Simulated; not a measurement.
# Cs2Be: one candidate structure, part 3 of 3

Where does Cs2Be go from the start given, fluorite type (Fm-3m, No. 225)?

DFT PBE, scalar-relativistic, plane waves, PAW.

## 6. Random kick, then relaxation

Atoms are moved at random (σ = 0.05 Å a coordinate) and the cell is strained at random by about 1.5 %.

Contents of input.yaml:

```yaml
crystal:
  lattice:
    - [-0.0451588514, -4.5132173331, -4.5283225444]
    - [-4.5457163334, 0.0181169332, -4.591598329]
    - [4.566465587, 4.7237939407, -9.2220628449]
  atoms:
    - { symbol: Cs, position: [0.6362864478, 0.6192736667, 0.1225286522] }
    - { symbol: Cs, position: [0.1248733547, 0.1170321506, 0.6323738532] }
    - { symbol: Cs, position: [0.873104561, 0.8817537578, 0.3684326195] }
    - { symbol: Cs, position: [0.3688881045, 0.3736740366, 0.8725404544] }
    - { symbol: Be, position: [0.9864478143, 1.0008763182, 0.0019876279] }
    - { symbol: Be, position: [0.5103997178, 0.50739007, 0.5021367928] }
basis:
  ecutwfc: 420
kpoints:
  mp_grid: { grid: [6, 6, 6] }
hamiltonian:
  xc: pbe
scf:
  occupations: { method: gaussian, width: 0.1 }
output:
  forces: true
  stress: true
  eigenvalues: true
relax:
  adjacent_minimum: "off"
  f_tol: 0.015
  max_steps: 120
  cell: { stress_tol: 0.15 }
```

On the command line:

```
dft run input.yaml --threads 1 --pin off --max-ram 2560MiB --backend cpu --events-out ev --progress --plain --runs-dir out
```

The program printed:

```text
Warning: RAYON_NUM_THREADS=1 ignored (pool sized by the plan → 1); use --threads N
Engine: dft, x86_64-unknown-linux-gnu
Pseudopotentials: kind: paw
Pseudopotential: Cs, paw, valence charge 9, recommended cutoff 420 eV (normal), Cs.paw
Pseudopotential: Be, paw, valence charge 2, recommended cutoff 420 eV (normal), Be.paw
Functional definition: PBE
  parameter kappa = 0.804
  parameter beta = 0.06672455060314922
  exchange = pbe_x(kappa = kappa, mu = beta*pi^2/3)
  correlation = pbe_c(beta = beta)
Crystal: 6 atoms, lattice volume = 380.468 Å³
Basis set: ecut = 420 eV, 7451 PW (Γ), exchange–correlation on 90×90×160 points (8 copies of the dense FFT grid, shifted against one another)
Bands: 26, of which v1, the nominal top of the filled ones, is band 20 counted from 1 (19 counted from 0)
Symmetry: 1 space group operations
Space group: P1 (ITA 1), of the structure as read, at distance tolerance 7.2e-5 Å
k-points: 112 of 216 (time reversal used)
Non-local potential: Cs, projectors of the file, l = 0: 3, l = 1: 2, l = 2: 2, l = 3: 2
Non-local potential: Be, projectors of the file, l = 0: 2, l = 1: 2, l = 2: 1
PAW form: soft (Blöchl's): semilocal exchange-correlation on the pseudo side does not see the compensation charge
PAW one-centre angular grid: Cs, 194 points (default); XC on 64 Gauss nodes
PAW one-centre angular grid: Be, 110 points (default); XC on 64 Gauss nodes
Initial density: superposition of atomic densities (neutral atoms: chi_scale 0, normalization atom), corrected by the library's trained network
Initial wavefunctions: pseudopotential atomic-orbital guess
Functional: x = pbe(κ = 0.804, μ = 0.2195149727645171), c = pbe(β = 0.06672455060314922)
SCF iter   1: F=—  HF=-22863.665019 eV  |F-HF|=—  |Δ(HF+E_count)|=         —  Δρ=1.66e-3  dr2=5.07e-2  ethr=1.77e-3  ⟨swp⟩=9.1  Hψ=16298  notcnv=0
preconditioner: auto → Kerker (q_TF=auto, 1.874 Å⁻¹)  [metal: Δε(μ)=0.079 eV  Ē_g=8.755 eV  σ=0.100 eV  W_gap=0.42  n_scr=36 (ndim 8)  ℏωp=10.8 eV  f_vac=0.000  D(μ)=2.61/eV (n_scr^D=2)]
SCF iter   2: F=—  HF=-22863.668238 eV  |F-HF|=—  |Δ(HF+E_count)|=   3.22e-3  Δρ=1.13e-3  dr2=2.40e-2  ethr=1.27e-4  ⟨swp⟩=1.3  Hψ=3844  notcnv=0
SCF iter   3: F=—  HF=-22863.670787 eV  |F-HF|=—  |Δ(HF+E_count)|=   2.55e-3  Δρ=4.26e-4  dr2=3.05e-3  ethr=6.00e-5  ⟨swp⟩=2.0  Hψ=3358  notcnv=0
SCF iter   4: F=—  HF=-22863.671160 eV  |F-HF|=—  |Δ(HF+E_count)|=   3.73e-4  Δρ=2.18e-4  dr2=5.99e-4  ethr=7.61e-6  ⟨swp⟩=2.0  Hψ=3443  notcnv=0
SCF iter   5: F=—  HF=-22863.671392 eV  |F-HF|=—  |Δ(HF+E_count)|=   2.32e-4  Δρ=8.85e-5  dr2=1.54e-4  ethr=1.50e-6  ⟨swp⟩=2.4  Hψ=4410  notcnv=0
SCF iter   6: F=—  HF=-22863.671406 eV  |F-HF|=—  |Δ(HF+E_count)|=   1.35e-5  Δρ=5.16e-5  dr2=3.02e-5  ethr=3.85e-7  ⟨swp⟩=1.8  Hψ=3358  notcnv=0
SCF iter   7: F=—  HF=-22863.671435 eV  |F-HF|=—  |Δ(HF+E_count)|=   2.95e-5  Δρ=1.05e-5  dr2=9.36e-7  ethr=7.55e-8  ⟨swp⟩=2.4  Hψ=4773  notcnv=0  defer=3
SCF iter   8: F=-22863.671435 eV  HF=-22863.671435 eV  |F-HF|=2.67e-8  |Δ(HF+E_count)|=   2.03e-7  Δρ=2.81e-6  dr2=4.37e-8  ethr=2.50e-10  ⟨swp⟩=7.3  Hψ=16328  notcnv=0
SCF 1 converged in 8 iterations: F = -22863.671435 eV  dr2 = 4.37e-8
relax step   1: F+E_penalty+E_count = -22863.67143547 eV  Δ(F+E_penalty+E_count) = +0.000e0 eV  max|allowed force component| = 7.104e-2 eV/Å  Δτ_max = 0.0000 Å  P = -0.049 GPa  Ω = 380.468 Å³  (8 SCF iters, dr2 threshold 1.00e-7 eV, accepted)
Crystal: 6 atoms, lattice volume = 379.252 Å³
Basis set: ecut = 420 eV, 7425 PW (Γ), exchange–correlation on 90×90×160 points (8 copies of the dense FFT grid, shifted against one another)
Initial density: handed on by an earlier stage of this run
Initial wavefunctions: those handed on with the density
iter 1 solved again at ethr=7.46e-6 eV; its pass at ethr=3.10e-3 eV (dr2=2.98e-3 eV) is discarded
SCF iter   1: F=—  HF=-22863.681018 eV  |F-HF|=—  |Δ(HF+E_count)|=         —  Δρ=3.81e-4  dr2=4.74e-3  ethr=7.46e-6  ⟨swp⟩=2.8  Hψ=17934  notcnv=0
eigensolver tolerance schedule calibrated: the retry pair's looser diagonalisation under-reported the residual by θ = 0.37 (0.14/decade); ethr = c·dr2/N_el runs at the constant in force after the calibration composes with the one it found (an armed cap, an earlier calibration), c = 5.0e-2
preconditioner: auto → Kerker (q_TF=auto, 1.875 Å⁻¹)  [metal: Δε(μ)=0.079 eV  Ē_g=8.705 eV  σ=0.100 eV  W_gap=0.42  n_scr=36 (ndim 8)  ℏωp=10.8 eV  f_vac=0.000  D(μ)=2.66/eV (n_scr^D=2)]
SCF iter   2: F=—  HF=-22863.680769 eV  |F-HF|=—  |Δ(HF+E_count)|=   2.48e-4  Δρ=1.71e-4  dr2=4.25e-4  ethr=5.91e-6  ⟨swp⟩=1.4  Hψ=2974  notcnv=0
SCF iter   3: F=—  HF=-22863.680803 eV  |F-HF|=—  |Δ(HF+E_count)|=   3.39e-5  Δρ=9.44e-5  dr2=1.64e-4  ethr=5.30e-7  ⟨swp⟩=2.0  Hψ=3347  notcnv=0
SCF iter   4: F=—  HF=-22863.680787 eV  |F-HF|=—  |Δ(HF+E_count)|=   1.59e-5  Δρ=3.48e-5  dr2=1.37e-5  ethr=2.04e-7  ⟨swp⟩=3.0  Hψ=4864  notcnv=0
SCF iter   5: F=—  HF=-22863.680790 eV  |F-HF|=—  |Δ(HF+E_count)|=   2.90e-6  Δρ=9.52e-6  dr2=2.58e-6  ethr=1.70e-8  ⟨swp⟩=3.0  Hψ=5192  notcnv=0
SCF iter   6: F=-22863.680790 eV  HF=-22863.680790 eV  |F-HF|=5.50e-8  |Δ(HF+E_count)|=   1.67e-7  Δρ=2.92e-6  dr2=1.06e-7  ethr=3.93e-10  ⟨swp⟩=5.4  Hψ=13117  notcnv=0
SCF 2 converged in 6 iterations: F = -22863.680790 eV  dr2 = 1.06e-7
relax step   2: F+E_penalty+E_count = -22863.68079028 eV  Δ(F+E_penalty+E_count) = -9.355e-3 eV  max|allowed force component| = 3.756e-2 eV/Å  Δτ_max = 0.0548 Å  P = -0.042 GPa  Ω = 379.252 Å³  energy of the carried Pulay correction = +1.236e-5 eV  (6 SCF iters, dr2 threshold 3.15e-7 eV, accepted)
Crystal: 6 atoms, lattice volume = 376.193 Å³
Basis set: ecut = 420 eV, 7381 PW (Γ), exchange–correlation on 90×90×160 points (8 copies of the dense FFT grid, shifted against one another)
iter 1 solved again at ethr=1.81e-5 eV; its pass at ethr=3.10e-3 eV (dr2=7.24e-3 eV) is discarded
SCF iter   1: F=—  HF=-22863.687098 eV  |F-HF|=—  |Δ(HF+E_count)|=         —  Δρ=5.18e-4  dr2=1.06e-2  ethr=1.81e-5  ⟨swp⟩=2.1  Hψ=19604  notcnv=0
eigensolver tolerance schedule calibrated: the retry pair's looser diagonalisation under-reported the residual by θ = 0.32 (0.14/decade); ethr = c·dr2/N_el runs at the constant in force after the calibration composes with the one it found (an armed cap, an earlier calibration), c = 4.9e-2
preconditioner: auto → Kerker (q_TF=auto, 1.878 Å⁻¹)  [metal: Δε(μ)=0.083 eV  Ē_g=8.699 eV  σ=0.100 eV  W_gap=0.44  n_scr=36 (ndim 8)  ℏωp=10.8 eV  f_vac=0.000  D(μ)=2.66/eV (n_scr^D=2)]
SCF iter   2: F=—  HF=-22863.686423 eV  |F-HF|=—  |Δ(HF+E_count)|=   6.75e-4  Δρ=1.82e-4  dr2=5.53e-4  ethr=1.30e-5  ⟨swp⟩=1.1  Hψ=2924  notcnv=0
SCF iter   3: F=—  HF=-22863.686435 eV  |F-HF|=—  |Δ(HF+E_count)|=   1.21e-5  Δρ=9.99e-5  dr2=1.53e-4  ethr=6.76e-7  ⟨swp⟩=2.0  Hψ=3374  notcnv=0
SCF iter   4: F=—  HF=-22863.686475 eV  |F-HF|=—  |Δ(HF+E_count)|=   3.92e-5  Δρ=3.26e-5  dr2=2.11e-5  ethr=1.87e-7  ⟨swp⟩=3.0  Hψ=4949  notcnv=0
SCF iter   5: F=—  HF=-22863.686451 eV  |F-HF|=—  |Δ(HF+E_count)|=   2.31e-5  Δρ=1.37e-5  dr2=4.98e-6  ethr=2.59e-8  ⟨swp⟩=2.6  Hψ=4374  notcnv=0
SCF iter   6: F=—  HF=-22863.686451 eV  |F-HF|=—  |Δ(HF+E_count)|=   5.26e-8  Δρ=3.42e-6  dr2=1.59e-7  ethr=6.10e-9  ⟨swp⟩=2.0  Hψ=3358  notcnv=0
SCF iter   7: F=-22863.686451 eV  HF=-22863.686451 eV  |F-HF|=1.20e-9  |Δ(HF+E_count)|=   6.61e-8  Δρ=1.27e-6  dr2=2.20e-8  ethr=1.08e-10  ⟨swp⟩=7.8  Hψ=13145  notcnv=0
SCF 3 converged in 7 iterations: F = -22863.686451 eV  dr2 = 2.20e-8
relax step   3: F+E_penalty+E_count = -22863.68645148 eV  Δ(F+E_penalty+E_count) = -5.661e-3 eV  max|allowed force component| = 5.480e-3 eV/Å  Δτ_max = 0.0468 Å  P = -0.007 GPa  Ω = 376.193 Å³  energy of the carried Pulay correction = +4.364e-5 eV  (7 SCF iters, dr2 threshold 8.82e-8 eV, accepted)
Basis set: ecut = 420 eV, 7381 PW (Γ), exchange–correlation on 90×90×150 points (8 copies of the dense FFT grid, shifted against one another)
Initial wavefunctions: pseudopotential atomic-orbital guess (no wavefunctions were taken with the density)
iter 1 solved again at ethr=7.61e-7 eV; its pass at ethr=3.10e-3 eV (dr2=3.05e-4 eV) is discarded
SCF iter   1: F=—  HF=-22863.686382 eV  |F-HF|=—  |Δ(HF+E_count)|=         —  Δρ=2.23e-6  dr2=2.08e-8  ethr=7.61e-7  ⟨swp⟩=4.5  Hψ=25928  notcnv=0
eigensolver tolerance schedule: the retry pair's looser diagonalisation over-reported the residual by 14623.85 of it (diagonalisation noise at an unbounded share of the residual, at the tolerance the schedule requests for it); recorded, not acted on — ethr = c·dr2/N_el stays at c = 1.0e-1
preconditioner: auto → Kerker (q_TF=auto, 1.878 Å⁻¹)  [metal: Δε(μ)=0.083 eV  Ē_g=8.703 eV  σ=0.100 eV  W_gap=0.44  n_scr=36 (ndim 8)  ℏωp=10.8 eV  f_vac=0.000  D(μ)=2.64/eV (n_scr^D=2)]
SCF iter   2: F=—  HF=-22863.686411 eV  |F-HF|=—  |Δ(HF+E_count)|=   2.87e-5  Δρ=1.40e-6  dr2=1.37e-8  ethr=5.21e-11  ⟨swp⟩=3.2  Hψ=6012  notcnv=0
SCF iter   3: F=—  HF=-22863.686411 eV  |F-HF|=—  |Δ(HF+E_count)|=   2.74e-8  Δρ=5.39e-7  dr2=6.73e-9  ethr=3.42e-11  ⟨swp⟩=2.0  Hψ=3361  notcnv=0
SCF iter   4: F=—  HF=-22863.686411 eV  |F-HF|=—  |Δ(HF+E_count)|=  6.62e-10  Δρ=3.25e-7  dr2=1.13e-9  ethr=1.68e-11  ⟨swp⟩=2.0  Hψ=3137  notcnv=0
SCF iter   5: F=-22863.686411 eV  HF=-22863.686411 eV  |F-HF|=1.09e-11  |Δ(HF+E_count)|=  5.17e-10  Δρ=1.72e-7  dr2=2.68e-10  ethr=1.35e-12  ⟨swp⟩=7.1  Hψ=11760  notcnv=0
SCF 4 converged in 5 iterations: F = -22863.686411 eV  dr2 = 2.68e-10
relax step   4: F+E_penalty+E_count = -22863.68641089 eV  Δ(F+E_penalty+E_count) = +4.059e-5 eV  max|allowed force component| = 5.470e-3 eV/Å  Δτ_max = 0.0000 Å  P = -0.007 GPa  Ω = 376.193 Å³  stress off target by 3.08e-2 GPa  SCF on the basis re-selected at this cell (its energy is not comparable with the rows above)  (5 SCF iters)
basis re-selected at this cell: Δ(F+E_penalty+E_count) = +4.059e-5 eV, ΔP = -0.000 GPa vs the last step (what re-selecting the basis moved, of the pressure what is left beyond the Pulay correction that the steps carried, after the strain that the cell walked since its last selection, with what the two solves' SCF thresholds leave and, on support functions, any second-order correction that the steps lacked; it is no measure of the basis error at this ecutwfc). The dense FFT grid was sized anew with the basis: this SCF ran on 45×45×75 points, the steps before it on 45×45×80, so part of this shift can come from that change (see relax.cell in the input reference). This SCF's stress stands 3.08e-2 GPa from its target on what of the cell is left free (relax.cell.stress_tol is 1.50e-1 GPa) and its largest allowed force component is 5.47e-3 eV/Å (relax.f_tol is 1.50e-2 eV/Å): within both
SCF converged after 5 iterations
Free energy (F): -22863.686411 eV
Harris-Foulkes:  -22863.686411 eV  (|F-HF|=1.09e-11)
Internal energy: -22863.673192 eV  (E = F + TS)
E sigma→0 (E₀):  -22863.679801 eV
Entropy (-TS):   -0.013219 eV (-2.203 meV/atom)
Fermi energy:    3.157589 eV
--- Per-component energies (eV) ---
  E_band       = -313.485432
  E_kinetic    = 591.163756
  E_local      = -1381.855877  (includes V_loc(G=0)·N_el)
  E_nonlocal   = 133.390197
  E_hartree    = 481.583962
  E_xc         = -725.827022
  E_vxc        = -533.102869  (∫ρ·V_xc dr)
  E_paw        = -20386.248152  (= ΣΔE_a)
  E_vpaw       = -86.248435  (= ΣTr[D̂ρ^β])
  E_aug_tail   = -0.000006  (compensation charges beyond the density's cutoff)
  E_ewald      = -1575.880048
  E_smearing   = -0.013219  (= −TS)
  E_closure    = 0.000000  (closes the sum)
  Σ components = -22863.686411   (vs F -22863.686411, Δ=0.00e0)
--- Forces (eV/Å), atoms counted from 1 ---
  atom   1  Cs    -0.00069729     0.00387183     0.00031762
  atom   2  Cs    -0.00347159    -0.00232222     0.00136700
  atom   3  Cs     0.00278509     0.00071901    -0.00260927
  atom   4  Cs     0.00012809    -0.00072863    -0.00243631
  atom   5  Be     0.00093479    -0.00199820    -0.00210873
  atom   6  Be     0.00032140     0.00045773     0.00547062
  max |Σ_I F_I| component: 9.17e-7 eV/Å
--- Stress (GPa, compression-positive) ---
       -0.005631      -0.013147      -0.000124
       -0.013147      -0.008799       0.018950
       -0.000124       0.018950      -0.007323
  P = ⅓ Tr σ = -0.0073 GPa (-0.073 kbar)
--- Band table (eV; the first three rows and the last of 112) ---
  k-point 0: bands = ["-20.1012", "-20.0678", "-20.0660", "-20.0335", "-7.0451", "-7.0424", "-7.0360", "-6.9455", "-6.9321", "-6.9204", "-6.9113", "-6.9063", "-6.9005", "-6.7625", "-6.7590", "-6.7575", "-0.0860", "0.4495", "2.7865", "3.2083", "3.2227", "3.2472", "3.6557", "3.6662", "4.3447", "4.9167"]
  k-point 1: bands = ["-20.1000", "-20.0757", "-20.0582", "-20.0346", "-7.0422", "-7.0383", "-7.0321", "-6.9722", "-6.9477", "-6.9442", "-6.8995", "-6.8730", "-6.8720", "-6.7680", "-6.7654", "-6.7644", "-0.0526", "0.4113", "2.7830", "3.1255", "3.2462", "3.2693", "3.6202", "3.6319", "4.5107", "4.9435"]
  k-point 2: bands = ["-20.0966", "-20.0839", "-20.0501", "-20.0379", "-7.0337", "-7.0260", "-7.0203", "-6.9988", "-6.9793", "-6.9751", "-6.8596", "-6.8383", "-6.8368", "-6.7879", "-6.7831", "-6.7804", "0.0406", "0.3084", "2.7931", "2.9716", "3.3151", "3.3362", "3.5292", "3.5439", "4.8885", "5.0224"]
  k-point 111: bands = ["-20.0757", "-20.0738", "-20.0594", "-20.0581", "-7.1003", "-7.0981", "-7.0578", "-7.0556", "-7.0458", "-7.0425", "-6.7839", "-6.7823", "-6.7769", "-6.7754", "-6.7519", "-6.7495", "0.5020", "0.5033", "2.7950", "2.8004", "3.5277", "3.5308", "3.8065", "3.8084", "4.3872", "4.3919"]
--- Relaxed structure (3 steps of the walk, 3 accepted, 1 SCFs on fresh bases) ---
  F+E_penalty+E_count = -22863.68641089 eV   max|allowed force component| = 5.470e-3 eV/Å   (the final SCF, on the basis selected at the relaxed cell)
  cell:  # Å, volume = 376.1925 Å³
    - [-0.028447580960085646, -4.516603347717152, -4.515985053727111]
    - [-4.554511459793991, 0.010999165381489075, -4.555117700682003]
    - [4.552932544546009, 4.633052512930197, -9.11968333791151]
  atoms:
    - { symbol: Cs, position: [0.6266860635763253, 0.623319106304834, 0.12537004723068076] }
    - { symbol: Cs, position: [0.1261950849860124, 0.1235739029412743, 0.6261756586929272] }
    - { symbol: Cs, position: [0.8739760660670788, 0.8767415349461808, 0.37395117950904] }
    - { symbol: Cs, position: [0.37328576525595025, 0.37588971469826443, 0.8742975089955294] }
    - { symbol: Be, position: [0.9992644744473184, 0.9998465252602284, -0.00013197721550500807] }
    - { symbol: Be, position: [0.5005925457673148, 0.500629215749218, 0.5003375827873279] }
```

Run time: 3.6 min. Hardware: 1 thread of Intel Xeon 6975P-C (Granite Rapids), shared host; peak memory 1.2 GiB.

The steps of the relaxation:

| step | energy from step 1 (eV/cell) | largest force component (eV/Å) | pressure (GPa) | volume (Å³) |
| --- | --- | --- | --- | --- |
| 1 | 0.0000 | 0.0710 | -0.05 | 380.47 |
| 2 | -0.0094 | 0.0376 | -0.04 | 379.25 |
| 3 | -0.0150 | 0.0055 | -0.01 | 376.19 |
| 4 | -0.0150 | 0.0055 | -0.01 | 376.19 |

Step 1 is the start. Step 4 repeats the geometry before it on a plane-wave basis chosen anew for that cell, so its energy need not be comparable with the rows above.

|  | before | after | change |
| --- | --- | --- | --- |
| a (Å) | 6.394 | 6.387 | -0.1 % |
| b (Å) | 6.461 | 6.441 | -0.3 % |
| c (Å) | 11.323 | 11.197 | -1.1 % |
| α (°) | 72.77 | 73.19 | +0.6 % |
| β (°) | 73.77 | 73.65 | -0.2 % |
| γ (°) | 59.58 | 59.87 | +0.5 % |
| volume (Å³/atom) | 63.41 | 62.70 | -1.1 % |
| shortest distance (Å) | 3.853 | 3.911 | +1.5 % |
| space group (0.01 Å) | P1 | P1 | same |

Change from the reference: +0.1 meV/atom, +0.6 % in volume, space group R-3m at a tolerance of 0.1 Å. The structure came back, so it is at least locally stable in this cell.

## 7. Results

This closing draws on all 3 parts. Changes of volume or cell count from the first structure of part 1.

Formation energies count from the elements, computed with the same settings in runs not shown here.

```
                          quantity                                                                      value
               cell (conventional)  a = 9.078 Å, b = 9.078 Å, c = 9.078 Å, α = 90.00°, β = 90.00°, γ = 90.00°
                       space group                                                            Fm-3m (No. 225)
                            volume                                                              62.33 Å³/atom
                   gap on the mesh                                                               none (metal)
formation energy from the elements                                                             +0.817 eV/atom
```

**Reading.** The space group stayed Fm-3m, and from the first guess the volume went from 32.14 to 62.33 Å³/atom. The formation energy of +0.82 eV/atom is positive, so the elements lie lower than this structure; another structure of the compound can lie lower.
